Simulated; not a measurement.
# ZrMo2C2: from a guess to a relaxed structure, part 2 of 3

Where does this trial cell of ZrMo2C2 go when cell and atoms are let free?

DFT PBE, scalar-relativistic, plane waves, PAW.

### 4 Coarse relaxation, continued

The end of the coarse run is made exact in the group found at a tolerance of 0.06 Å and reduced to its primitive cell.

input.yaml reads:

```yaml
crystal:
  lattice:
    - [-2.5062941995, 2.5062941995, 3.9686524449]
    - [2.5062941995, -2.5062941995, 3.9686524449]
    - [2.5062941995, 2.5062941995, -3.9686524449]
  atoms:
    - { symbol: Zr, position: [0.0, 0.0, 0.0] }
    - { symbol: Mo, position: [0.5, 0.0, 0.5] }
    - { symbol: Mo, position: [0.0, 0.5, 0.5] }
    - { symbol: C, position: [0.75, 0.25, 0.5] }
    - { symbol: C, position: [0.25, 0.75, 0.5] }
basis:
  ecutwfc: 420
kpoints:
  mp_grid: { grid: [6, 6, 6] }
hamiltonian:
  xc: pbe
scf:
  occupations: { method: gaussian, width: 0.1 }
  lower_state_search: "off"
output:
  forces: true
  stress: true
  eigenvalues: true
relax:
  adjacent_minimum: "off"
  f_tol: 0.04
  max_steps: 70
  cell: { stress_tol: 0.4 }
```

The run is started by

```console
> dft run input.yaml --threads 1 --pin off --max-ram 2560MiB --backend cpu --events-out ev --progress --plain --runs-dir out
```

Standard output:

```text
Warning: RAYON_NUM_THREADS=1 ignored (pool sized by the plan → 1); use --threads N
Engine: dft, x86_64-unknown-linux-gnu
Pseudopotentials: kind: paw
Pseudopotential: Zr, paw, valence charge 12, recommended cutoff 420 eV (normal), Zr.paw
Pseudopotential: Mo, paw, valence charge 14, recommended cutoff 420 eV (normal), Mo.paw
Pseudopotential: C, paw, valence charge 4, recommended cutoff 420 eV (normal), C.paw
Functional definition: PBE
  parameter kappa = 0.804
  parameter beta = 0.06672455060314922
  exchange = pbe_x(kappa = kappa, mu = beta*pi^2/3)
  correlation = pbe_c(beta = beta)
Crystal: 5 atoms, lattice volume = 99.717 Å³
Basis set: ecut = 420 eV, 1945 PW (Γ), exchange–correlation on 72×72×72 points (8 copies of the dense FFT grid, shifted against one another)
Bands: 29, of which v1, the nominal top of the filled ones, is band 24 counted from 1 (23 counted from 0)
Symmetry: 16 space group operations
Space group: I4/mmm (ITA 139), of the structure as read, at distance tolerance 4.6e-5 Å
k-points: 30 of 216
Non-local potential: Zr, projectors of the file, l = 0: 3, l = 1: 2, l = 2: 2, l = 3: 2
Non-local potential: Mo, projectors of the file, l = 0: 3, l = 1: 2, l = 2: 2, l = 3: 1
Non-local potential: C, projectors of the file, l = 0: 2, l = 1: 2, l = 2: 1
PAW form: soft (Blöchl's): semilocal exchange-correlation on the pseudo side does not see the compensation charge
PAW one-centre angular grid: Zr, 590 points (default); XC on 64 Gauss nodes
PAW one-centre angular grid: Mo, 590 points (default); XC on 64 Gauss nodes
PAW one-centre angular grid: C, 110 points (default); XC on 64 Gauss nodes
Initial density: superposition of atomic densities (neutral atoms: chi_scale 0, normalization atom), corrected by the library's trained network
Initial wavefunctions: pseudopotential atomic-orbital guess
Functional: x = pbe(κ = 0.804, μ = 0.2195149727645171), c = pbe(β = 0.06672455060314922)
SCF iter   1: F=—  HF=-14588.051418 eV  |F-HF|=—  |Δ(HF+E_count)|=         —  Δρ=2.37e-2  dr2=9.24e-1  ethr=1.77e-3  ⟨swp⟩=4.8  Hψ=3300  notcnv=0
preconditioner: auto → LDOS  [metal: Δε(μ)=0.037 eV  Ē_g=4.521 eV  σ=0.100 eV  W_gap=0.21  n_scr=22 (ndim 8)  ℏωp=18.2 eV  f_vac=0.023  D(μ)=4.83/eV (n_scr^D=50)  β→1.0]
SCF iter   2: F=—  HF=-14587.956286 eV  |F-HF|=—  |Δ(HF+E_count)|=   9.51e-2  Δρ=1.32e-2  dr2=2.17e-1  ethr=1.77e-3  ⟨swp⟩=2.0  Hψ=1595  notcnv=0  defer=11
SCF iter   3: F=—  HF=-14587.931699 eV  |F-HF|=—  |Δ(HF+E_count)|=   2.46e-2  Δρ=1.66e-3  dr2=3.17e-3  ethr=4.51e-4  ⟨swp⟩=2.0  Hψ=1305  notcnv=0  defer=13
SCF iter   4: F=—  HF=-14587.931657 eV  |F-HF|=—  |Δ(HF+E_count)|=   4.27e-5  Δρ=4.83e-4  dr2=3.62e-4  ethr=6.60e-6  ⟨swp⟩=2.1  Hψ=1250  notcnv=0  defer=13
SCF iter   5: F=—  HF=-14587.931609 eV  |F-HF|=—  |Δ(HF+E_count)|=   4.78e-5  Δρ=1.20e-4  dr2=2.38e-5  ethr=7.55e-7  ⟨swp⟩=2.0  Hψ=1130  notcnv=0  defer=13
SCF iter   6: F=—  HF=-14587.931613 eV  |F-HF|=—  |Δ(HF+E_count)|=   3.55e-6  Δρ=4.08e-5  dr2=1.91e-6  ethr=4.95e-8  ⟨swp⟩=2.0  Hψ=1138  notcnv=0  defer=11
SCF iter   7: F=-14587.931613 eV  HF=-14587.931613 eV  |F-HF|=3.02e-9  |Δ(HF+E_count)|=   9.77e-8  Δρ=8.20e-6  dr2=4.98e-8  ethr=2.08e-10  ⟨swp⟩=5.2  Hψ=3722  notcnv=0
the search or the solves at the SCF's close seem to have found levels that the self-consistency loop had missed (the run counts 1). By its estimate they hold under 1e-12 electrons; where the run keeps them, the occupations were computed again with them
SCF 1 converged in 7 iterations: F = -14587.931613 eV  dr2 = 4.98e-8
relax step   1: F+E_penalty+E_count = -14587.93161260 eV  Δ(F+E_penalty+E_count) = +0.000e0 eV  max|allowed force component| = 1.804e-17 eV/Å  Δτ_max = 0.0000 Å  P = +0.900 GPa  Ω = 99.717 Å³  (7 SCF iters, dr2 threshold 1.00e-7 eV, accepted)
Crystal: 5 atoms, lattice volume = 101.925 Å³
Basis set: ecut = 420 eV, 1969 PW (Γ), exchange–correlation on 72×72×72 points (8 copies of the dense FFT grid, shifted against one another)
Initial density: handed on by an earlier stage of this run
Initial wavefunctions: those handed on with the density
iter 1 solved again at ethr=5.39e-5 eV; its pass at ethr=3.10e-3 eV (dr2=2.59e-2 eV) is discarded
SCF iter   1: F=—  HF=-14587.943683 eV  |F-HF|=—  |Δ(HF+E_count)|=         —  Δρ=2.96e-3  dr2=2.51e-2  ethr=5.39e-5  ⟨swp⟩=1.0  Hψ=4582  notcnv=0
preconditioner: auto → LDOS  [metal: Δε(μ)=0.030 eV  Ē_g=4.499 eV  σ=0.100 eV  W_gap=0.16  n_scr=22 (ndim 8)  ℏωp=18.0 eV  f_vac=0.023  D(μ)=5.12/eV (n_scr^D=58)  β→1.0]
SCF iter   2: F=—  HF=-14587.939256 eV  |F-HF|=—  |Δ(HF+E_count)|=   4.43e-3  Δρ=1.46e-3  dr2=3.49e-3  ethr=5.23e-5  ⟨swp⟩=2.0  Hψ=1137  notcnv=0
SCF iter   3: F=—  HF=-14587.938861 eV  |F-HF|=—  |Δ(HF+E_count)|=   3.95e-4  Δρ=2.41e-4  dr2=9.11e-5  ethr=7.27e-6  ⟨swp⟩=2.0  Hψ=1166  notcnv=0
SCF iter   4: F=—  HF=-14587.938853 eV  |F-HF|=—  |Δ(HF+E_count)|=   8.19e-6  Δρ=8.55e-5  dr2=1.02e-5  ethr=1.90e-7  ⟨swp⟩=2.0  Hψ=1524  notcnv=0
SCF iter   5: F=-14587.938852 eV  HF=-14587.938852 eV  |F-HF|=4.14e-8  |Δ(HF+E_count)|=   1.01e-6  Δρ=1.64e-5  dr2=2.61e-7  ethr=1.04e-9  ⟨swp⟩=4.1  Hψ=3835  notcnv=0
SCF 2 converged in 5 iterations: F = -14587.938852 eV  dr2 = 2.61e-7
relax step   2: F+E_penalty+E_count = -14587.93885199 eV  Δ(F+E_penalty+E_count) = -7.239e-3 eV  max|allowed force component| = 3.469e-18 eV/Å  Δτ_max = 0.0000 Å  P = -0.689 GPa  Ω = 101.925 Å³  energy of the carried Pulay correction = -1.523e-3 eV  (5 SCF iters, dr2 threshold 5.00e-7 eV, accepted)
Crystal: 5 atoms, lattice volume = 101.169 Å³
iter 1 solved again at ethr=2.47e-6 eV; its pass at ethr=3.10e-3 eV (dr2=1.18e-3 eV) is discarded
SCF iter   1: F=—  HF=-14587.941178 eV  |F-HF|=—  |Δ(HF+E_count)|=         —  Δρ=7.36e-4  dr2=1.15e-3  ethr=2.47e-6  ⟨swp⟩=2.1  Hψ=4503  notcnv=0
preconditioner: auto → LDOS  [metal: Δε(μ)=0.010 eV  Ē_g=4.508 eV  σ=0.100 eV  W_gap=0.05  n_scr=22 (ndim 8)  ℏωp=18.1 eV  f_vac=0.021  D(μ)=5.31/eV (n_scr^D=58)  β→1.0]
SCF iter   2: F=—  HF=-14587.940953 eV  |F-HF|=—  |Δ(HF+E_count)|=   2.26e-4  Δρ=3.17e-4  dr2=1.46e-4  ethr=2.40e-6  ⟨swp⟩=2.0  Hψ=1137  notcnv=0
SCF iter   3: F=—  HF=-14587.940941 eV  |F-HF|=—  |Δ(HF+E_count)|=   1.22e-5  Δρ=1.03e-4  dr2=1.62e-5  ethr=3.03e-7  ⟨swp⟩=2.1  Hψ=1273  notcnv=0
SCF iter   4: F=—  HF=-14587.940939 eV  |F-HF|=—  |Δ(HF+E_count)|=   1.68e-6  Δρ=2.56e-5  dr2=7.66e-7  ethr=3.37e-8  ⟨swp⟩=2.0  Hψ=1184  notcnv=0
SCF iter   5: F=-14587.940939 eV  HF=-14587.940939 eV  |F-HF|=5.87e-9  |Δ(HF+E_count)|=   1.48e-7  Δρ=5.94e-6  dr2=3.36e-8  ethr=1.04e-9  ⟨swp⟩=4.8  Hψ=3055  notcnv=0
SCF 3 converged in 5 iterations: F = -14587.940939 eV  dr2 = 3.36e-8
relax step   3: F+E_penalty+E_count = -14587.94093877 eV  Δ(F+E_penalty+E_count) = -2.087e-3 eV  max|allowed force component| = 4.163e-18 eV/Å  Δτ_max = 0.0000 Å  P = +0.037 GPa  Ω = 101.169 Å³  energy of the carried Pulay correction = -9.769e-4 eV  (5 SCF iters, dr2 threshold 5.00e-7 eV, accepted)
Initial wavefunctions: pseudopotential atomic-orbital guess (no wavefunctions were taken with the density)
iter 1 solved again at ethr=1.56e-7 eV; its pass at ethr=3.10e-3 eV (dr2=7.50e-5 eV) is discarded
SCF iter   1: F=—  HF=-14587.942039 eV  |F-HF|=—  |Δ(HF+E_count)|=         —  Δρ=6.92e-5  dr2=6.91e-7  ethr=1.56e-7  ⟨swp⟩=3.2  Hψ=5728  notcnv=0
preconditioner: auto → LDOS  [metal: Δε(μ)=0.009 eV  Ē_g=4.510 eV  σ=0.100 eV  W_gap=0.05  n_scr=22 (ndim 8)  ℏωp=18.1 eV  f_vac=0.021  D(μ)=5.33/eV (n_scr^D=58)  β→1.0]
SCF iter   2: F=—  HF=-14587.942080 eV  |F-HF|=—  |Δ(HF+E_count)|=   4.10e-5  Δρ=8.11e-6  dr2=3.95e-8  ethr=1.44e-9  ⟨swp⟩=2.0  Hψ=1271  notcnv=0
SCF iter   3: F=—  HF=-14587.942080 eV  |F-HF|=—  |Δ(HF+E_count)|=   5.22e-9  Δρ=3.01e-6  dr2=8.80e-9  ethr=6.67e-12  ⟨swp⟩=6.4  Hψ=3835  notcnv=0
SCF iter   4: F=-14587.942080 eV  HF=-14587.942080 eV  |F-HF|=1.24e-10  |Δ(HF+E_count)|=   1.10e-9  Δρ=8.49e-7  dr2=6.50e-10  ethr=6.67e-12  ⟨swp⟩=4.0  Hψ=2783  notcnv=0
SCF 4 converged in 4 iterations: F = -14587.942080 eV  dr2 = 6.50e-10
relax step   4: F+E_penalty+E_count = -14587.94208033 eV  Δ(F+E_penalty+E_count) = -1.142e-3 eV  max|allowed force component| = 1.874e-17 eV/Å  Δτ_max = 0.0000 Å  P = +0.049 GPa  Ω = 101.169 Å³  stress off target by 1.46e-1 GPa  SCF on the basis re-selected at this cell (its energy is not comparable with the rows above)  (4 SCF iters)
basis re-selected at this cell: Δ(F+E_penalty+E_count) = -1.142e-3 eV, ΔP = +0.012 GPa vs the last step (what re-selecting the basis moved, of the pressure what is left beyond the Pulay correction that the steps carried, after the strain that the cell walked since its last selection, with what the two solves' SCF thresholds leave and, on support functions, any second-order correction that the steps lacked; it is no measure of the basis error at this ecutwfc). This SCF's stress stands 1.46e-1 GPa from its target on what of the cell is left free (relax.cell.stress_tol is 4.00e-1 GPa) and its largest allowed force component is 1.87e-17 eV/Å (relax.f_tol is 4.00e-2 eV/Å): within both
SCF converged after 4 iterations
Free energy (F): -14587.942080 eV
Harris-Foulkes:  -14587.942080 eV  (|F-HF|=1.24e-10)
Internal energy: -14587.915411 eV  (E = F + TS)
E sigma→0 (E₀):  -14587.928746 eV
Entropy (-TS):   -0.026670 eV (-5.334 meV/atom)
Fermi energy:    9.201142 eV
--- Per-component energies (eV) ---
  E_band       = -549.885168
  E_kinetic    = 1380.190334
  E_local      = -4089.643393  (includes V_loc(G=0)·N_el)
  E_nonlocal   = 427.727978
  E_hartree    = 1435.571707
  E_xc         = -617.057223
  E_vxc        = -757.597322  (∫ρ·V_xc dr)
  E_paw        = -9555.030446  (= ΣΔE_a)
  E_vpaw       = -381.706699  (= ΣTr[D̂ρ^β])
  E_aug_tail   = 0.000153  (compensation charges beyond the density's cutoff)
  E_ewald      = -3569.674521
  E_smearing   = -0.026670  (= −TS)
  E_closure    = 0.000000  (closes the sum)
  Σ components = -14587.942080   (vs F -14587.942080, Δ=0.00e0)
--- Forces (eV/Å), atoms counted from 1 ---
  atom   1  Zr    -0.00000000     0.00000000    -0.00000000
  atom   2  Mo     0.00000000     0.00000000     0.00000000
  atom   3  Mo     0.00000000     0.00000000     0.00000000
  atom   4  C      0.00000000    -0.00000000     0.00000000
  atom   5  C     -0.00000000     0.00000000     0.00000000
  max |Σ_I F_I| component: 1.04e-17 eV/Å
--- Stress (GPa, compression-positive) ---
        0.000651      -0.000000       0.000000
       -0.000000       0.000651       0.000000
        0.000000      -0.000000       0.146205
  P = ⅓ Tr σ = 0.0492 GPa (0.492 kbar)
--- Band table (eV; the first three rows and the last of 30) ---
  k-point 0: bands = ["-51.1504", "-51.1397", "-39.6426", "-25.5510", "-25.5510", "-25.3683", "-25.3636", "-25.2370", "-25.2370", "-17.8341", "-17.5092", "-17.5092", "-1.1595", "1.6734", "4.8274", "5.1553", "5.1553", "5.9674", "6.0860", "6.4105", "8.1335", "9.3552", "9.3552", "9.5921", "9.7443", "9.7443", "10.8072", "11.4580", "12.4686"]
  k-point 1: bands = ["-51.1488", "-51.1408", "-39.6488", "-25.5140", "-25.5139", "-25.3701", "-25.3613", "-25.2478", "-25.2307", "-17.8380", "-17.5826", "-17.5821", "-1.0636", "1.5360", "4.8075", "5.2303", "5.5847", "6.3475", "6.3888", "6.8736", "8.2116", "9.1851", "9.4158", "9.4445", "9.5401", "9.7849", "9.9809", "11.8271", "11.9107"]
  k-point 2: bands = ["-51.1456", "-51.1430", "-39.6612", "-25.4397", "-25.4391", "-25.3736", "-25.3567", "-25.2684", "-25.2163", "-17.8459", "-17.7297", "-17.7285", "-0.8609", "1.3100", "4.7641", "5.3934", "6.5601", "6.6799", "7.2816", "8.1113", "8.7135", "8.8157", "8.9360", "9.3307", "9.5611", "9.6550", "9.8743", "11.1613", "11.5852"]
  k-point 29: bands = ["-51.1504", "-51.1397", "-39.6426", "-25.5524", "-25.5524", "-25.3857", "-25.3482", "-25.2362", "-25.2362", "-17.8362", "-17.5098", "-17.5098", "-0.4630", "0.8427", "4.5972", "6.1168", "6.2224", "6.3801", "6.4300", "6.4300", "7.8307", "7.8307", "8.1553", "8.3821", "8.3821", "10.2032", "10.7799", "11.2434", "11.8262"]
--- Relaxed structure (3 steps of the walk, 3 accepted, 1 SCFs on fresh bases) ---
  F+E_penalty+E_count = -14587.94208033 eV   max|allowed force component| = 1.874e-17 eV/Å   (the final SCF, on the basis selected at the relaxed cell)
  cell:  # Å, volume = 101.1690 Å³
    - [-2.5286550992858103, 2.5286550992858103, 3.9555634565069804]
    - [2.5286550992858103, -2.5286550992858103, 3.9555634565069804]
    - [2.5286550992858103, 2.5286550992858103, -3.9555634565069804]
  atoms:
    - { symbol: Zr, position: [2.1230332903348942e-68, 6.528715330670517e-34, 6.528715330670517e-34] }
    - { symbol: Mo, position: [0.49999999999999994, -4.166371559269088e-34, 0.49999999999999994] }
    - { symbol: Mo, position: [1.4742678808046421e-35, 0.49999999999999994, 0.49999999999999994] }
    - { symbol: C, position: [0.7499999999999999, 0.24999999999999997, 0.49999999999999994] }
    - { symbol: C, position: [0.24999999999999997, 0.7499999999999999, 0.49999999999999994] }
```

Wall time 21 s (1 thread of Intel Xeon at 2.70GHz, shared host); peak memory 0.45 GiB.

Relaxation path:

```csv
step,E - E(step 1) (eV/cell),largest force component (eV/Å),pressure (GPa),volume (Å³)
1,0.0000,0.0000,0.90,99.72
2,-0.0072,0.0000,-0.69,101.92
3,-0.0093,0.0000,0.04,101.17
4,-0.0105,0.0000,0.05,101.17
```

Step 1 is the start. Step 4 repeats the geometry before it on a plane-wave basis chosen anew for that cell, so its energy need not be comparable with the rows above.

Lengths and angles in the start's conventional setting:

|  | before | after | change |
| --- | --- | --- | --- |
| a (Å) | 5.013 | 5.057 | +0.9 % |
| b (Å) | 5.013 | 5.057 | +0.9 % |
| c (Å) | 7.937 | 7.911 | -0.3 % |
| volume (Å³/atom) | 19.94 | 20.23 | +1.5 % |
| shortest distance (Å) | 1.984 | 1.978 | -0.3 % |
| space group (0.01 Å) | I4/mmm | I4/mmm | same |

The run keeps the 16 symmetry operations of the start, so it could not have lowered the symmetry.

### 5 Spin check on a coarse mesh

input.yaml reads:

```yaml
crystal:
  lattice:
    - [-2.5286550993, 2.5286550993, 3.9555634565]
    - [2.5286550993, -2.5286550993, 3.9555634565]
    - [2.5286550993, 2.5286550993, -3.9555634565]
  atoms:
    - { symbol: Zr, position: [0.0, 0.0, 0.0], spin: 1.0 }
    - { symbol: Mo, position: [0.5, 0.0, 0.5], spin: 1.0 }
    - { symbol: Mo, position: [0.0, 0.5, 0.5], spin: 1.0 }
    - { symbol: C, position: [0.75, 0.25, 0.5] }
    - { symbol: C, position: [0.25, 0.75, 0.5] }
basis:
  ecutwfc: 420
kpoints:
  mp_grid: { grid: [6, 6, 6] }
hamiltonian:
  xc: pbe
scf:
  occupations: { method: gaussian, width: 0.1 }
  lower_state_search: "off"
output:
  forces: true
  stress: true
  eigenvalues: true
  populations: true
magnetization:
  spin_polarized: true
```

The run is started by

```console
> dft run input.yaml --threads 1 --pin off --max-ram 2560MiB --backend cpu --events-out ev --progress --plain --runs-dir out
```

Standard output (excerpt; [...] marks lines left out):

```text
[...]
SCF converged after 17 iterations
Magnetization: -0.0000 μB (24.0000 up, 24.0000 down)
Absolute magnetization: 0.0000 μB (∫|ρ↑−ρ↓|, with the PAW one-centre terms)
Spin contamination: 0.0000 ħ² per cell (⟨S²⟩ above its minimum at these occupations)
[...]
       -0.000000       0.000590       0.000000
       -0.000000       0.000000       0.146351
  P = ⅓ Tr σ = 0.0492 GPa (0.492 kbar)
--- Band table (eV; the first three rows and the last of 60) ---
[...]
--- Löwdin populations: 5 sites ---
  site symbol       q [e]    m [muB]
     0     Zr     11.3864    -0.0000
     1     Mo     13.7421    -0.0000
     2     Mo     13.7421    -0.0000
     3      C      4.4892    -0.0000
     4      C      4.4892    -0.0000
  spilling = 0.003143 (of n_electrons = 48.000000)
```

Wall time 18 s (1 thread of Intel Xeon at 2.70GHz, shared host); peak memory 0.49 GiB.

Site by site:

```
atom  Löwdin electrons
 Zr1             11.39
 Mo2             13.74
 Mo3             13.74
  C4              4.49
  C5              4.49
```

The Löwdin counts miss 0.15 of the 48 electrons, which the atomic orbitals do not span, so they are no charges.

The same cell is solved with trial moments on Mo and Zr. The largest site moment that stays is 0.00 μB and the cell's total 0.00 μB. The workflow keeps spin only above 0.25 μB on a site, so the next run goes without spin.

(Continued in part 3 of 3.)
